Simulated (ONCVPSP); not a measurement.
# Pseudopotential generation for samarium: ONCV, PBEsol

Aim: build the potential from the settings below, then test how well it stands in for the atom: other configurations, scattering, ghost states and the plane-wave cutoff that it needs.

The numbers are computed with ONCVPSP 4.0.1 (PBEsol, scalar-relativistic, spin-unpolarised reference atom).

### Step 1. The atom and the settings

The settings as typed:

```
element                 : samarium (Sm, Z = 62)
type                    : optimised norm-conserving Vanderbilt (ONCV)
frozen core             : [Kr] 4d10
valence charge          : 16
reference configuration : 4f5.5 5s2 5p6 5d0.5 6s2
partial waves           : 5s+6s: rc 2.10 bohr, ncon 5, nbas 8, qcut 5.2 1/bohr, 3 projectors, debl 1.3 Ha; 5p: rc 1.60 bohr, ncon 3, nbas 6, qcut 6 1/bohr, 2 projectors, debl 0.5 Ha; 5d: rc 3.70 bohr, ncon 4, nbas 8, qcut 3.9 1/bohr, 2 projectors, debl 1 Ha; 4f: rc 1.40 bohr, ncon 5, nbas 9, qcut 14.4 1/bohr, 2 projectors, debl 0.4 Ha
local potential         : polynomial inside 1.20 bohr (lpopt 5, dvloc0 6 Ha)
core correction         : polynomial model core, fcfact 0.3
```

### Step 2. Generation

Input file Sm.dat:

```
# ATOM AND REFERENCE CONFIGURATION
# atsym  z   nc   nv     iexc    psfile
  Sm 62.00    9    5  -116133      upf
#
#   n    l    f
    1    0    2.00
    2    0    2.00
    2    1    6.00
    3    0    2.00
    3    1    6.00
    3    2   10.00
    4    0    2.00
    4    1    6.00
    4    2   10.00
    4    3    5.50
    5    0    2.00
    5    1    6.00
    5    2    0.50
    6    0    2.00
#
# PSEUDOPOTENTIAL AND OPTIMIZATION
# lmax
    3
#
#   l,   rc,      ep,       ncon, nbas, qcut
    0    2.10    0.00    5    8    5.20
    1    1.60    0.00    3    6    6.00
    2    3.70    0.00    4    8    3.90
    3    1.40    0.00    5    9   14.40
#
# LOCAL POTENTIAL
# lloc, lpopt,  rc(5),   dvloc0
    4    5    1.20    6.00
#
# VANDERBILT-KLEINMAN-BYLANDER PROJECTORs
# l, nproj, debl
    0    3    1.30
    1    2    0.50
    2    2    1.00
    3    2    0.40
#
# MODEL CORE CHARGE
# icmod, fcfact, rcfact
    1    0.30    0.00
#
# LOG DERIVATIVE ANALYSIS
# epsh1, epsh2, depsh
   -3.00    5.00    0.02
#
# OUTPUT GRID
# rlmax, drl
    6.00    0.01
#
# TEST CONFIGURATIONS
# ncnf
    4
# nvcnf
#   n    l    f
    5
    4    3    6.00
    5    0    2.00
    5    1    6.00
    5    2    0.00
    6    0    2.00
#
    5
    4    3    6.00
    5    0    2.00
    5    1    6.00
    5    2    0.00
    6    0    1.00
#
    5
    4    3    6.00
    5    0    2.00
    5    1    6.00
    5    2    0.00
    6    0    0.00
#
    5
    4    3    6.00
    5    0    2.00
    5    1    6.00
    5    2    1.00
    6    0    0.00
#
```

Command:

```bash
$ oncvpsp.x < Sm.dat > Sm.out
```

The output, Sm.out (without the consistency checks and plot data):

```text
ONCVPSP  (Optimized Norm-Conservinng Vanderbilt PSeudopotential)
scalar-relativistic version 4.0.1

#   n    l    f        energy (Ha)
    1    0    2.00    -1.7148378E+03
    2    0    2.00    -2.8033055E+02
    2    1    6.00    -2.5010015E+02
    3    0    2.00    -6.1515836E+01
    3    1    6.00    -5.2067348E+01
    3    2   10.00    -3.9271060E+01
    4    0    2.00    -1.2312442E+01
    4    1    6.00    -9.2048182E+00
    4    2   10.00    -4.8457180E+00
    4    3    5.50    -1.8813410E-01
    5    0    2.00    -1.6540513E+00
    5    1    6.00    -9.0509649E-01
    5    2    0.50    -8.2099582E-02
    6    0    2.00    -1.4086919E-01

Reference configufation results
  iterations    33
  all-electron total energy (Ha)   -1.04235008D+04

Begin loop to  construct optimized pseudo wave functions
and semi-local pseudopoentials for all angular momenta

   Wellstate for l =  0  n =  7
     eigenvalue =   1.1591
     asymptotic potential =   1.6591
     half-point radius =  4.1220

Calculating optimized projector #   1

 for l=   0

    Fraction of norm inside rc  0.923011
    Optimizing pswf for qcut=   5.19 a_B^-1,  ecut=  13.48 Ha
    Residual kinetic energy error=  4.49D-04 Ha

    Energy error per electron        Cutoff
         Ha          eV             Ha
         0.01000     0.27211        9.51
         0.00100     0.02721       12.37
         0.00010     0.00272       31.24
         0.00001     0.00027       39.06

Calculating optimized projector #   2

 for l=   0

    Fraction of norm inside rc  0.048032
    Optimizing pswf for qcut=   5.19 a_B^-1,  ecut=  13.48 Ha
    Residual kinetic energy error=  1.26D-04 Ha

    Energy error per electron        Cutoff
         Ha          eV             Ha
         0.01000     0.27211        6.95
         0.00100     0.02721       10.81
         0.00010     0.00272       14.16
         0.00001     0.00027       33.66

Calculating optimized projector #   3

 for l=   0

    Fraction of norm inside rc  0.129282
    Optimizing pswf for qcut=   5.19 a_B^-1,  ecut=  13.48 Ha
    Residual kinetic energy error=  8.22D-04 Ha

    Energy error per electron        Cutoff
         Ha          eV             Ha
         0.01000     0.27211        9.98
         0.00100     0.02721       13.29
         0.00010     0.00272       22.46
         0.00001     0.00027       39.60

WARNING wellstate: negative energy specified for n= 6 l=  1
WARNING scattering state with energy  0.25000000
WARNING will be used for the first projector

   Wellstate for l =  1  n =  6
     eigenvalue =   0.2500
     asymptotic potential =   0.7500
     half-point radius =  4.4702

Calculating optimized projector #   1

 for l=   1

    Fraction of norm inside rc  0.523913
    Optimizing pswf for qcut=   5.99 a_B^-1,  ecut=  17.93 Ha
    Residual kinetic energy error=  2.68D-04 Ha

    Energy error per electron        Cutoff
         Ha          eV             Ha
         0.01000     0.27211       11.13
         0.00100     0.02721       15.65
         0.00010     0.00272       29.95
         0.00001     0.00027       64.34

Calculating optimized projector #   2

 for l=   1

    Fraction of norm inside rc  0.093012
    Optimizing pswf for qcut=   5.99 a_B^-1,  ecut=  17.93 Ha
    Residual kinetic energy error=  1.21D-04 Ha

    Energy error per electron        Cutoff
         Ha          eV             Ha
         0.01000     0.27211        7.94
         0.00100     0.02721       14.37
         0.00010     0.00272       18.74
         0.00001     0.00027       44.31

   Wellstate for l =  2  n =  7
     eigenvalue =   0.9179
     asymptotic potential =   1.4179
     half-point radius =  6.3157

Calculating optimized projector #   1

 for l=   2

    Fraction of norm inside rc  0.735060
    Optimizing pswf for qcut=   3.90 a_B^-1,  ecut=   7.60 Ha
    Residual kinetic energy error=  2.15D-06 Ha

    Energy error per electron        Cutoff
         Ha          eV             Ha
         0.01000     0.27211        3.98
         0.00100     0.02721        5.24
         0.00010     0.00272        6.31
         0.00001     0.00027        7.22

Calculating optimized projector #   2

 for l=   2

    Fraction of norm inside rc  0.335996
    Optimizing pswf for qcut=   3.90 a_B^-1,  ecut=   7.60 Ha
    Residual kinetic energy error=  4.47D-05 Ha

    Energy error per electron        Cutoff
         Ha          eV             Ha
         0.01000     0.27211        4.99
         0.00100     0.02721        6.31
         0.00010     0.00272        7.36
         0.00001     0.00027       13.56

   Wellstate for l =  3  n =  5
     eigenvalue =   0.2119
     asymptotic potential =   0.7119
     half-point radius = 11.1742

Calculating optimized projector #   1

 for l=   3

    Fraction of norm inside rc  0.831397
    Optimizing pswf for qcut=  14.40 a_B^-1,  ecut= 103.71 Ha
    Residual kinetic energy error=  3.70D-06 Ha

    Energy error per electron        Cutoff
         Ha          eV             Ha
         0.01000     0.27211       70.63
         0.00100     0.02721       81.27
         0.00010     0.00272       89.84
         0.00001     0.00027       97.66

Calculating optimized projector #   2

 for l=   3

    Fraction of norm inside rc  0.008813
    Optimizing pswf for qcut=  14.40 a_B^-1,  ecut= 103.71 Ha
    Residual kinetic energy error=  1.38D-08 Ha

    Energy error per electron        Cutoff
         Ha          eV             Ha
         0.01000     0.27211       43.14
         0.00100     0.02721       60.62
         0.00010     0.00272       73.57
         0.00001     0.00027       84.36

Construct Vanderbilt / Kleinmman-Bylander projectors

B matrix Hermiticity error, ll=   0
   1   2    1.1500E-04
   1   3   -3.1566E-04
   2   3    4.9197E-05

  Orthonormal projector coefficients  1.3245E+01  3.4501E+00  7.4139E-01

B matrix Hermiticity error, ll=   1
   1   2    1.1274E-04

  Orthonormal projector coefficients  6.1620E+00  1.0014E+00

B matrix Hermiticity error, ll=   2
   1   2   -4.1699E-05

  Orthonormal projector coefficients  2.9228E+00 -3.6498E-01

B matrix Hermiticity error, ll=   3
   1   2    2.2778E-05

  Orthonormal projector coefficients -2.2343E+01 -7.0652E+00

Model core correction analysis
  based on d2Exc/dn_idn_j

d2excae - all-electron derivatives

   -1.880700D-02   -1.287826D-02   -9.920679D-03   -3.465521D-03
   -1.271349D-03
   -1.287765D-02   -2.518336D-02   -2.206709D-02   -7.777040D-03
   -1.522532D-03
   -9.919259D-03   -2.206746D-02   -2.233046D-02   -1.127454D-02
   -2.635141D-03
   -3.486850D-03   -7.794382D-03   -1.136416D-02   -1.485582D-02
   -9.285096D-03
   -1.325556D-03   -1.556783D-03   -2.825620D-03   -9.937448D-03
   -1.031922D-02

d2excps - pseudofunction derivatives with no core correction

   -5.018707D-02   -2.151973D-02   -1.391371D-02   -3.526268D-03
   -2.050399D-03
   -2.151999D-02   -2.701311D-02   -2.358348D-02   -7.611167D-03
   -1.695104D-03
   -1.391273D-02   -2.358392D-02   -2.359657D-02   -1.135287D-02
   -2.760395D-03
   -3.547601D-03   -7.628423D-03   -1.144234D-02   -1.590520D-02
   -9.502113D-03
   -2.104673D-03   -1.729364D-03   -2.950857D-03   -1.015449D-02
   -1.033394D-02

rms 2nd derivative error    6.864667E-03

Polynomial model core charge

d2excps - pseudofunction derivatives with core correction

   -2.596241D-02   -1.484824D-02   -1.083117D-02   -3.247050D-03
   -1.443675D-03
   -1.484771D-02   -2.341997D-02   -2.153435D-02   -7.415951D-03
   -1.398605D-03
   -1.082977D-02   -2.153464D-02   -2.242687D-02   -1.126269D-02
   -2.590352D-03
   -3.268340D-03   -7.433186D-03   -1.135216D-02   -1.591306D-02
   -9.482642D-03
   -1.497858D-03   -1.432834D-03   -2.780810D-03   -1.013502D-02
   -1.030916D-02

rms 2nd derivative error    1.624230E-03

Pseudoatom total energy  -80.215330

Diagnostic tests using Vanderbilt-Kleinman-Bylander pseudopotentials
  1 or more projectors used as specified by nproj input data

   l    rcore       rmatch      e in        delta e   norm test  slope test

   0   2.1055624   2.1694918  -1.6540513   0.0000006   1.0001278   1.0001255
   0   2.1055624   2.1694918  -0.1408692   0.0000017   1.0000291   1.0000248
   0   2.1055624   2.1694918   1.1591308   0.0000245   1.0002171   1.0002172

   1   1.6086404   1.6574823  -0.9050965   0.0000323   1.0000944   1.0002251
   1   1.6086404   1.6574823   0.2500000   0.0000708   1.0002716   1.0002716

   2   3.7168607   3.8297126  -0.0820996  -0.0000001   1.0000225   1.0000235
   2   3.7168607   3.8297126   0.9179004   0.0000043   1.0000482   1.0000482

   3   1.4018625   1.4444261  -0.1881341   0.0000027   1.0002560   1.0002451
   3   1.4018625   1.4444261   0.2118659  -0.0000027   1.0003644   1.0003644

 Testing for bound ghosts
   n   l    E NL Schr. Eq   E Basis Diag.   E Cutoff

   1   0       -1.654051       -1.654042     79.05
   2   0       -0.140868       -0.098285     79.05

   2   1       -0.905064       -0.904115     59.41

   3   2       -0.082100       -0.081836     24.94

   4   3       -0.188131       -0.186057    251.29

 Testing for highly-localized positive-energy ghosts
       l    <radius>/rc     E Basis Diag.   E Cutoff

       0        0.220143        7.664655     79.05  WARNING - GHOST(+)

Test configuration 0

   n   l     f        eae           eps        diff
   1   0  2.0000-1714.83777884
   2   0  2.0000 -280.33055002
   2   1  6.0000 -250.10014548
   3   0  2.0000  -61.51583596
   3   1  6.0000  -52.06734776
   3   2 10.0000  -39.27105988
   4   0  2.0000  -12.31244204
   4   1  6.0000   -9.20481824
   4   2 10.0000   -4.84571801
   4   3  5.5000   -0.18813410   -0.18813140    2.70D-06
   5   0  2.0000   -1.65405130   -1.65405071    5.84D-07
   5   1  6.0000   -0.90509649   -0.90506424    3.23D-05
   5   2  0.5000   -0.08209958   -0.08209973   -1.43D-07
   6   0  2.0000   -0.14086919   -0.14086752    1.67D-06

    Total energies and differences
      AE_ref= -1.04235008D+04  AE_tst= -1.04235008D+04  dif=  0.00D+00
      PS_ref= -8.02153302D+01  PS_tst= -8.02153302D+01  dif= -3.89D-11
      PSP excitation error=  3.89D-11

Test configuration 1

   n   l     f        eae           eps        diff
   1   0  2.0000-1714.73071698
   2   0  2.0000 -280.21450617
   2   1  6.0000 -249.98550770
   3   0  2.0000  -61.38553954
   3   1  6.0000  -51.93735562
   3   2 10.0000  -39.14245776
   4   0  2.0000  -12.18882821
   4   1  6.0000   -9.08376851
   4   2 10.0000   -4.72923595
   4   3  6.0000   -0.09220479   -0.08975400    2.45D-03
   5   0  2.0000   -1.59124531   -1.58858869    2.66D-03
   5   1  6.0000   -0.85427839   -0.85423485    4.35D-05
   6   0  2.0000   -0.13233109   -0.13231476    1.63D-05

    Total energies and differences
      AE_ref= -1.04235008D+04  AE_tst= -1.04235353D+04  dif= -3.45D-02
      PS_ref= -8.02153302D+01  PS_tst= -8.02476032D+01  dif= -3.23D-02
      PSP excitation error= -2.22D-03

Test configuration 2

   n   l     f        eae           eps        diff
   1   0  2.0000-1714.95616508
   2   0  2.0000 -280.43888387
   2   1  6.0000 -250.21002372
   3   0  2.0000  -61.60855390
   3   1  6.0000  -52.16039869
   3   2 10.0000  -39.36562733
   4   0  2.0000  -12.41236731
   4   1  6.0000   -9.30750280
   4   2 10.0000   -4.95328144
   4   3  6.0000   -0.31664111   -0.31393965    2.70D-03
   5   0  2.0000   -1.81823721   -1.81513906    3.10D-03
   5   1  6.0000   -1.08067787   -1.08033611    3.42D-04
   6   0  1.0000   -0.30927847   -0.30909462    1.84D-04

    Total energies and differences
      AE_ref= -1.04235008D+04  AE_tst= -1.04233158D+04  dif=  1.85D-01
      PS_ref= -8.02153302D+01  PS_tst= -8.00284341D+01  dif=  1.87D-01
      PSP excitation error= -1.84D-03

Test configuration 3

   n   l     f        eae           eps        diff
   1   0  2.0000-1715.22033636
   2   0  2.0000 -280.70129655
   2   1  6.0000 -250.47262991
   3   0  2.0000  -61.86891563
   3   1  6.0000  -52.42080051
   3   2 10.0000  -39.62621867
   4   0  2.0000  -12.67341177
   4   1  6.0000   -9.56881002
   4   2 10.0000   -5.21499389
   4   3  6.0000   -0.57832354   -0.57552641    2.80D-03
   5   0  2.0000   -2.08300635   -2.07939981    3.61D-03
   5   1  6.0000   -1.34324387   -1.34254635    6.98D-04

    Total energies and differences
      AE_ref= -1.04235008D+04  AE_tst= -1.04229120D+04  dif=  5.89D-01
      PS_ref= -8.02153302D+01  PS_tst= -7.96248281D+01  dif=  5.91D-01
      PSP excitation error= -1.63D-03

Test configuration 4

   n   l     f        eae           eps        diff
   1   0  2.0000-1714.89345345
   2   0  2.0000 -280.37375943
   2   1  6.0000 -250.14491826
   3   0  2.0000  -61.54556888
   3   1  6.0000  -52.09738333
   3   2 10.0000  -39.30220135
   4   0  2.0000  -12.34850209
   4   1  6.0000   -9.24325318
   4   2 10.0000   -4.88821569
   4   3  6.0000   -0.25111984   -0.25168281   -5.63D-04
   5   0  2.0000   -1.74914536   -1.74745666    1.69D-03
   5   1  6.0000   -1.01580626   -1.01573488    7.14D-05
   5   2  1.0000   -0.21990994   -0.22180031   -1.89D-03

    Total energies and differences
      AE_ref= -1.04235008D+04  AE_tst= -1.04232656D+04  dif=  2.35D-01
      PS_ref= -8.02153302D+01  PS_tst= -7.99806041D+01  dif=  2.35D-01
      PSP excitation error=  4.90D-04
```

Run time: 7.3 s. Hardware: 1 thread of Intel Xeon 6975P-C, shared host.

The projector energies used in the p channel were -0.905, 0.250 Ha; the program set a typed value aside.

All-electron and pseudo partial waves u(r) = r·R(r), from the program's wave files:

| r (bohr) | 5p AE | 5p PS |
| --- | --- | --- |
| 0.185 | 0.3074 | 0.0196 |
| 0.370 | -0.3006 | 0.0856 |
| 0.555 | -0.4061 | 0.2090 |
| 0.740 | 0.0163 | 0.3843 |
| 0.925 | 0.4610 | 0.5824 |
| 1.110 | 0.7510 | 0.7596 |
| 1.295 | 0.8829 | 0.8732 |
| 1.480 | 0.9008 | 0.8992 |
| 1.665 | 0.8494 | 0.8493 |
| 1.850 | 0.7625 | 0.7625 |
| 2.035 | 0.6625 | 0.6624 |
| 2.220 | 0.5625 | 0.5625 |
| 2.405 | 0.4699 | 0.4699 |
| 2.590 | 0.3879 | 0.3879 |
| 2.775 | 0.3174 | 0.3174 |
| 2.960 | 0.2581 | 0.2581 |
| 3.145 | 0.2089 | 0.2089 |
| 3.330 | 0.1684 | 0.1684 |
| 3.515 | 0.1353 | 0.1353 |
| 3.700 | 0.1084 | 0.1084 |
| 3.885 | 0.0867 | 0.0867 |
| 4.070 | 0.0692 | 0.0692 |
| 4.255 | 0.0551 | 0.0551 |
| 4.440 | 0.0438 | 0.0438 |
| 4.625 | 0.0348 | 0.0348 |
| 4.810 | 0.0276 | 0.0276 |

Densities times 4π (e/bohr³); a dash where the program caps the true core:

| r (bohr) | pseudo valence | true core | model core |
| --- | --- | --- | --- |
| 0.185 | 0.7652 | – | 68.54 |
| 0.555 | 20.03 | – | 47.67 |
| 0.925 | 9.859 | 13.31 | 11.8 |
| 1.295 | 5.207 | 0.8764 | 0.8764 |
| 1.665 | 2.447 | 0.05826 | 0.05826 |
| 2.035 | 0.9566 | 0.0041 | 0.0041 |
| 2.405 | 0.3865 | 0.0003031 | 0.0003031 |
| 2.775 | 0.1834 | 2.323e-05 | 2.323e-05 |
| 3.145 | 0.1061 | 1.878e-06 | 1.878e-06 |
| 3.515 | 0.07048 | 1.335e-07 | 1.335e-07 |
| 3.885 | 0.04958 | 0 | 0 |
| 4.255 | 0.03524 | 0 | 0 |
| 4.625 | 0.02483 | 0 | 0 |

### Step 3. The configuration tests of the same run

4 tests are set aside: for configurations with 4f electrons this program's all-electron energy can differ from that of ld1.x by tens of meV, so the printed difference can't be read as the potential's error alone.

### Step 4. Logarithmic derivatives

Taken from the files of the generation run. The phase is arctan(r·R′/R) of the radial function R, unwrapped, with energies in Ha. A pole is an energy at which the radial function vanishes at the test radius. The pseudo phase is shifted by a multiple of π to meet the all-electron one at the reference energy. Levels narrower than the energy grid can be missing from the poles. The last column is the largest difference on the grid between −0.5 and +0.5 Ha.

```tsv
channel	radius (bohr)	reference (Ha)	poles AE	poles PS	window around the reference with phases within 0.05 rad (Ha)	largest difference near zero (rad)
s	2.13	-0.14	-1.28, 4.65	-1.28, 4.65	the whole range	0.000
p	1.63	-0.91	1.61	1.61	below 4.6	0.000
d	3.76	-0.08	0.07, 1.57, 4.04	0.07, 1.58, 4.31	below 2.3	0.002
f	1.42	-0.19	0.40	0.40	the whole range	0.000
```

Phases (rad) along the scan:

```
E (Ha)    d AE    d PS    f AE    f PS
 -2.98   1.448   1.448   1.181   1.181
 -2.54   1.436   1.436   1.132   1.132
 -2.10   1.420   1.420   1.059   1.059
 -1.66   1.397   1.397   0.937   0.937
 -1.22   1.360   1.360   0.686   0.686
 -0.78   1.284   1.284   0.026   0.026
 -0.34   0.944   0.945  -0.966  -0.966
  0.10  -1.622  -1.622  -1.419  -1.419
  0.54  -2.761  -2.755  -1.625  -1.625
  0.98  -4.492  -4.492  -1.760  -1.760
  1.42  -4.676  -4.674  -1.881  -1.881
  1.86  -4.780  -4.772  -2.020  -2.020
  2.30  -4.983  -4.921  -2.214  -2.212
  2.74  -7.284  -6.333  -2.526  -2.521
  3.18  -7.723  -7.640  -3.024  -3.011
  3.62  -7.808  -7.769  -3.583  -3.567
  4.06  -7.856  -7.827  -3.972  -3.958
  4.50  -7.903  -7.878  -4.199  -4.187
  4.94  -7.980  -8.043  -4.337  -4.326
```

### Step 5. Convergence and ghost test

From the same output: the cutoffs (Ha) at which the residual kinetic energy of the hardest occupied pseudo-wave falls to 1 and 0.1 mHa per electron are 81 Ha and 90 Ha.

The program's own ghost test: no bound ghost flagged; GHOST(+) flagged for s at 208.6 eV.

Cutoff (Ha) at which the first wave of each channel reaches a given error (Ha per electron):

| error | s | p | d | f |
| --- | --- | --- | --- | --- |
| 1.0e-02 | 9.5 | 11.1 | 4.0 | 70.6 |
| 3.2e-03 | 11.0 | 13.6 | 4.7 | 76.2 |
| 1.0e-03 | 12.4 | 15.6 | 5.2 | 81.3 |
| 3.2e-04 | 15.0 | 17.6 | 5.8 | 85.8 |
| 1.0e-04 | 31.2 | 30.0 | 6.3 | 89.8 |
| 3.2e-05 | 36.1 | 44.4 | 6.8 | 93.8 |
| 1.0e-05 | 39.1 | 64.3 | 7.2 | 97.7 |

### Step 6. What came out

```
                                                quantity                value
  cutoffs for 1 and 0.1 mHa per electron, occupied waves      81 Ha and 90 Ha
                                            bound ghosts           none found
                                          GHOST(+) flags          s at 209 eV
largest phase difference near zero energy, channels read            0.002 rad
 rms error of d²Exc/dn², without and with the model core    6.86 and 1.62 mHa
                 projector energies reset by the program  p: -0.905, 0.250 Ha
```

**Reading.** It counts as very hard, with 81 Ha needed at the looser tolerance. At the looser tolerance the 4f wave is the slowest; 5p needs 16 Ha. It is free of bound ghosts as far as tested. Near zero energy the phases of the channels with partial waves agree within 0.002 rad. The program also flags highly localised states, GHOST(+) (s). All of this concerns the isolated atom, not yet a solid.
